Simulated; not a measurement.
# Si₂H₆SO: geometry optimisation

The task: find the minimum of Si₂H₆SO nearest to the start.

Method: RKS wB97M-V/def2-SVP; program: unnamed code.

### 1 The system as given

SMILES `O[SiH2][SiH2]S`, 10 atoms, charge 0, spin multiplicity 1.

Atoms are counted from 1 here; the program's logs count them from 0.

Bond lengths: O1–Si2 1.685 Å, O1–H5 0.983 Å, Si2–Si3 2.358 Å, Si2–H6 1.500 Å, Si2–H7 1.513 Å, Si3–S4 2.196 Å, Si3–H8 1.504 Å, Si3–H9 1.506 Å, S4–H10 1.364 Å. Angles: Si2–O1–H5 110.3°, O1–Si2–Si3 102.6°, O1–Si2–H6 108.3°, O1–Si2–H7 113.4°, Si3–Si2–H6 115.9°, Si3–Si2–H7 108.2°, H6–Si2–H7 108.6°, Si2–Si3–S4 100.8°, Si2–Si3–H8 112.7°, Si2–Si3–H9 118.7°, S4–Si3–H8 102.6°, S4–Si3–H9 111.4°, H8–Si3–H9 109.2°, Si3–S4–H10 94.4°.

As a file:

| atom | x (Å) | y (Å) | z (Å) |
| --- | --- | --- | --- |
| O1 | -1.69699 | 0.61944 | -0.87959 |
| Si2 | -0.89892 | 0.78908 | 0.59428 |
| Si3 | 0.71439 | -0.92873 | 0.50575 |
| S4 | 1.29709 | -0.83551 | -1.60946 |
| H5 | -1.09162 | 0.23811 | -1.55375 |
| H6 | -1.91382 | 0.67765 | 1.69376 |
| H7 | -0.17640 | 2.11014 | 0.73810 |
| H8 | 0.10918 | -2.30062 | 0.62022 |
| H9 | 1.91542 | -0.83968 | 1.41063 |
| H10 | 1.82486 | 0.41892 | -1.51694 |

### 2 Relaxation

File input.yaml:

```yaml
crystal:
  periodic: [false, false, false]
  atoms:
    - { symbol: O, position_ang: [-1.696989, 0.619437, -0.879588] }
    - { symbol: Si, position_ang: [-0.898915, 0.789082, 0.594284] }
    - { symbol: Si, position_ang: [0.714391, -0.928726, 0.50575] }
    - { symbol: S, position_ang: [1.297091, -0.835511, -1.609456] }
    - { symbol: H, position_ang: [-1.091622, 0.238108, -1.553753] }
    - { symbol: H, position_ang: [-1.913818, 0.677647, 1.693764] }
    - { symbol: H, position_ang: [-0.176399, 2.110137, 0.738097] }
    - { symbol: H, position_ang: [0.109182, -2.300619, 0.620218] }
    - { symbol: H, position_ang: [1.91542, -0.83968, 1.410628] }
    - { symbol: H, position_ang: [1.824859, 0.418924, -1.516944] }
basis:
  gaussian: { orbitals: def2-SVP }
hamiltonian:
  xc: { name: wB97M-V }
output:
  forces: true
relax:
  f_tol: 0.003
  max_steps: 120
```

Run with:

```sh
$ dft run input.yaml --threads 1 --pin off --max-ram 2560MiB --backend cpu --events-out ev --progress --plain --runs-dir out
```

What it wrote:

```text
Warning: RAYON_NUM_THREADS=1 ignored (pool sized by the plan → 1); use --threads N
The last accepted step is kept in <dir> (removed where the run ends without a failure and the disk answers)
Engine: dft, aarch64-unknown-linux-gnu
Functional definition: wB97M-V
  parameter omega = 0.3/bohr
  parameter cx = 0.15
  parameter cx01 = 1.007
  parameter cx10 = 0.259
  parameter css00 = 0.443
  parameter css04 = -1.437
  parameter css10 = -4.535
  parameter css20 = -3.390
  parameter css43 = 4.278
  parameter cos00 = 1.000
  parameter cos10 = 1.358
  parameter cos20 = 2.924
  parameter cos21 = -8.812
  parameter cos60 = -1.390
  parameter cos61 = 9.142
  parameter b = 6.0
  parameter c = 0.01
  gx(w, u) = 1 - cx + cx01*u + cx10*w
  gss(w, u) = css00 + css04*u^4 + css10*w + css20*w^2 + css43*w^4*u^3
  gos(w, u) = cos00 + cos10*w + (cos20 + cos21*u)*w^2 + (cos60 + cos61*u)*w^6
  exchange = spin_sum(e_x_unif_sr(omega)*gx(b97_w, b97_u_x)) + cx*exact_x_sr(omega) + exact_x_lr(omega)
  correlation = spin_sum(e_c_pw_mod_same_spin*gss(b97_w, b97_u_same))
      + integral(e_c_pw_mod_opposite_spin*gos(b97_w_opposite, b97_u_opposite)) + vv10(b, c)
991 factors; integrals over basis functions are off by at most 2.9e-4 eV
381 factors; integrals over basis functions are off by at most 4.1e-7 eV
mean field evaluation 1: about -28720.7156 eV, gradient 4.2e1 eV
mean field evaluation 2: about -28719.6575 eV, gradient 5.1e1 eV
mean field evaluation 4: about -28724.1399 eV, gradient 8.9e-1 eV
mean field evaluation 8: about -28724.1443 eV, gradient 9.4e-3 eV
mean field -28724.14427408 eV, -1055.5928321481 hartree, gradient 5.1e-5 eV, S^2 0.000000; 0 other end points of the search recorded, 0 dependent functions left out
the calculation of the forces begins
reference -28724.14431712 eV, -1055.5928337298 hartree; 29, 29 occupied and 69, 69 virtual orbitals, 991 factors
relax step   1: F+E_penalty+E_count = -28724.14427408 eV  Δ(F+E_penalty+E_count) = +0.000e0 eV  max|allowed force component| = 6.868e-1 eV/Å  Δτ_max = 0.0000 Å  (24 SCF iters, accepted)
these checks for a lower state are left out or cut short: starts, cluster_reference, orbital_swaps, neighbouring_geometries, increment
991 factors; integrals over basis functions are off by at most 2.7e-4 eV
381 factors; integrals over basis functions are off by at most 4.0e-7 eV
mean field evaluation 16: about -28724.1686 eV, gradient 6.7e-3 eV
mean field -28724.17025436 eV, -1055.5937869058 hartree, gradient 3.1e-5 eV, S^2 0.000000; 0 other end points of the search recorded, 0 dependent functions left out
the calculation of the forces begins
reference -28724.17029723 eV, -1055.5937884813 hartree; 29, 29 occupied and 69, 69 virtual orbitals, 991 factors
relax step   2: F+E_penalty+E_count = -28724.17025436 eV  Δ(F+E_penalty+E_count) = -2.598e-2 eV  max|allowed force component| = 3.321e-1 eV/Å  Δτ_max = 0.0369 Å  (27 SCF iters, accepted)
these checks for a lower state are left out or cut short: starts, cluster_reference, orbital_swaps, neighbouring_geometries, increment
991 factors; integrals over basis functions are off by at most 2.7e-4 eV
381 factors; integrals over basis functions are off by at most 4.0e-7 eV
mean field -28724.17220435 eV, -1055.5938585665 hartree, gradient 2.7e-5 eV, S^2 0.000000; 0 other end points of the search recorded, 0 dependent functions left out
the calculation of the forces begins
reference -28724.17224711 eV, -1055.5938601381 hartree; 29, 29 occupied and 69, 69 virtual orbitals, 991 factors
relax step   3: F+E_penalty+E_count = -28724.17220435 eV  Δ(F+E_penalty+E_count) = -1.950e-3 eV  max|allowed force component| = 9.344e-2 eV/Å  Δτ_max = 0.0368 Å  (26 SCF iters, accepted)
these checks for a lower state are left out or cut short: starts, cluster_reference, orbital_swaps, neighbouring_geometries, increment
991 factors; integrals over basis functions are off by at most 2.7e-4 eV
381 factors; integrals over basis functions are off by at most 4.0e-7 eV
mean field -28724.17452952 eV, -1055.5939440151 hartree, gradient 2.5e-5 eV, S^2 0.000000; 0 other end points of the search recorded, 0 dependent functions left out
the calculation of the forces begins
reference -28724.17457235 eV, -1055.5939455890 hartree; 29, 29 occupied and 69, 69 virtual orbitals, 991 factors
relax step   4: F+E_penalty+E_count = -28724.17452952 eV  Δ(F+E_penalty+E_count) = -2.325e-3 eV  max|allowed force component| = 6.627e-2 eV/Å  Δτ_max = 0.0263 Å  (26 SCF iters, accepted)
these checks for a lower state are left out or cut short: starts, cluster_reference, orbital_swaps, neighbouring_geometries, increment
991 factors; integrals over basis functions are off by at most 2.7e-4 eV
381 factors; integrals over basis functions are off by at most 4.0e-7 eV
mean field evaluation 32: about -28724.1749 eV, gradient 2.9e-2 eV
mean field -28724.17494929 eV, -1055.5939594412 hartree, gradient 2.8e-5 eV, S^2 0.000000; 0 other end points of the search recorded, 0 dependent functions left out
the calculation of the forces begins
reference -28724.17499214 eV, -1055.5939610162 hartree; 29, 29 occupied and 69, 69 virtual orbitals, 991 factors
relax step   5: F+E_penalty+E_count = -28724.17494929 eV  Δ(F+E_penalty+E_count) = -4.198e-4 eV  max|allowed force component| = 1.044e-1 eV/Å  Δτ_max = 0.0222 Å  (26 SCF iters, accepted)
these checks for a lower state are left out or cut short: starts, cluster_reference, orbital_swaps, neighbouring_geometries, increment
991 factors; integrals over basis functions are off by at most 2.7e-4 eV
381 factors; integrals over basis functions are off by at most 4.0e-7 eV
mean field -28724.17539778 eV, -1055.5939759232 hartree, gradient 2.5e-5 eV, S^2 0.000000; 0 other end points of the search recorded, 0 dependent functions left out
the calculation of the forces begins
reference -28724.17544066 eV, -1055.5939774987 hartree; 29, 29 occupied and 69, 69 virtual orbitals, 991 factors
relax step   6: F+E_penalty+E_count = -28724.17539778 eV  Δ(F+E_penalty+E_count) = -4.485e-4 eV  max|allowed force component| = 2.103e-2 eV/Å  Δτ_max = 0.0106 Å  (27 SCF iters, accepted)
these checks for a lower state are left out or cut short: starts, cluster_reference, orbital_swaps, neighbouring_geometries, increment
991 factors; integrals over basis functions are off by at most 2.7e-4 eV
381 factors; integrals over basis functions are off by at most 4.0e-7 eV
mean field -28724.17542966 eV, -1055.5939770947 hartree, gradient 2.3e-5 eV, S^2 0.000000; 0 other end points of the search recorded, 0 dependent functions left out
the calculation of the forces begins
reference -28724.17547254 eV, -1055.5939786702 hartree; 29, 29 occupied and 69, 69 virtual orbitals, 991 factors
relax step   7: F+E_penalty+E_count = -28724.17542966 eV  Δ(F+E_penalty+E_count) = -3.188e-5 eV  max|allowed force component| = 3.787e-3 eV/Å  Δτ_max = 0.0043 Å  (23 SCF iters, accepted)
these checks for a lower state are left out or cut short: starts, cluster_reference, orbital_swaps, neighbouring_geometries, increment
991 factors; integrals over basis functions are off by at most 2.7e-4 eV
381 factors; integrals over basis functions are off by at most 4.0e-7 eV
mean field -28724.17543268 eV, -1055.5939772055 hartree, gradient 3.3e-5 eV, S^2 0.000000; 0 other end points of the search recorded, 0 dependent functions left out
the calculation of the forces begins
reference -28724.17547555 eV, -1055.5939787810 hartree; 29, 29 occupied and 69, 69 virtual orbitals, 991 factors
relax step   8: F+E_penalty+E_count = -28724.17543268 eV  Δ(F+E_penalty+E_count) = -3.016e-6 eV  max|allowed force component| = 1.587e-3 eV/Å  Δτ_max = 0.0017 Å  (20 SCF iters, accepted)
991 factors; integrals over basis functions are off by at most 2.7e-4 eV
381 factors; integrals over basis functions are off by at most 4.0e-7 eV
mean field evaluation 64: about -28724.1754 eV, gradient 4.5e-5 eV
mean field -28724.17543268 eV, -1055.5939772055 hartree, gradient 3.3e-5 eV, S^2 0.000000; 1 other end points of the search recorded, 0 dependent functions left out
the calculation of the forces begins
reference -28724.17547555 eV, -1055.5939787810 hartree; 29, 29 occupied and 69, 69 virtual orbitals, 991 factors
Total energy: -28724.17547555 eV, -1055.5939787810 hartree
Atom 0 at    -1.700946     0.631079    -0.861939 Å, force     0.000004    -0.000129     0.000743 eV/Å
Atom 1 at    -0.888447     0.778828     0.588247 Å, force     0.000213     0.000264    -0.000213 eV/Å
Atom 2 at     0.711333    -0.929375     0.494043 Å, force     0.000986    -0.001127    -0.001587 eV/Å
Atom 3 at     1.333120    -0.842979    -1.591288 Å, force    -0.000353     0.001264     0.000891 eV/Å
Atom 4 at    -1.153755     0.264043    -1.571768 Å, force     0.000419    -0.000339    -0.000543 eV/Å
Atom 5 at    -1.869336     0.658188     1.693168 Å, force     0.000121    -0.000149     0.000170 eV/Å
Atom 6 at    -0.178848     2.084698     0.720017 Å, force    -0.000228    -0.000055    -0.000288 eV/Å
Atom 7 at     0.113901    -2.284057     0.621227 Å, force    -0.000575     0.000729     0.000497 eV/Å
Atom 8 at     1.877232    -0.818076     1.411236 Å, force    -0.000369     0.000109    -0.000008 eV/Å
Atom 9 at     1.838945     0.406449    -1.499943 Å, force    -0.000219    -0.000568     0.000336 eV/Å
Dipole moment:     0.249214     0.050022     0.165564 e Å
```

Wall time 1.8 min (1 thread of Arm Neoverse V2, shared host); peak memory 0.33 GiB.

Relaxation path:

| step | energy from step 1 (eV) | largest force component (eV/Å) |
| --- | --- | --- |
| 1 | 0.0000 | 0.6868 |
| 2 | -0.0260 | 0.3321 |
| 3 | -0.0279 | 0.0934 |
| 4 | -0.0303 | 0.0663 |
| 5 | -0.0307 | 0.1044 |
| 6 | -0.0311 | 0.0210 |
| 7 | -0.0312 | 0.0038 |
| 8 | -0.0312 | 0.0016 |

Bonds that changed most:

| bond | before (Å) | after (Å) | change (Å) |
| --- | --- | --- | --- |
| Si2–H7 | 1.513 | 1.492 | -0.021 |
| Si3–H9 | 1.506 | 1.488 | -0.019 |
| Si3–S4 | 2.196 | 2.178 | -0.018 |
| Si2–H6 | 1.500 | 1.482 | -0.018 |
| Si3–H8 | 1.504 | 1.486 | -0.018 |
| Si2–Si3 | 2.358 | 2.342 | -0.016 |
| O1–Si2 | 1.685 | 1.669 | -0.016 |
| O1–H5 | 0.983 | 0.968 | -0.015 |

### 3 What came out

```
             quantity      value
        energy gained  0.0312 eV
root mean square move    0.037 Å
        dipole moment     1.46 D
```

What this shows: Bond lengths: O1–Si2 1.669 Å, O1–H5 0.968 Å, Si2–Si3 2.342 Å, Si2–H6 1.482 Å, Si2–H7 1.492 Å, Si3–S4 2.178 Å, Si3–H8 1.486 Å, Si3–H9 1.488 Å, S4–H10 1.351 Å. Angles: Si2–O1–H5 113.3°, O1–Si2–Si3 103.5°, O1–Si2–H6 108.6°, O1–Si2–H7 112.7°, Si3–Si2–H6 115.0°, Si3–Si2–H7 108.5°, H6–Si2–H7 108.7°, Si2–Si3–S4 101.8°, Si2–Si3–H8 112.8°, Si2–Si3–H9 117.1°, S4–Si3–H8 103.5°, S4–Si3–H9 111.3°, H8–Si3–H9 109.3°, Si3–S4–H10 94.5°. No frequencies were computed here.
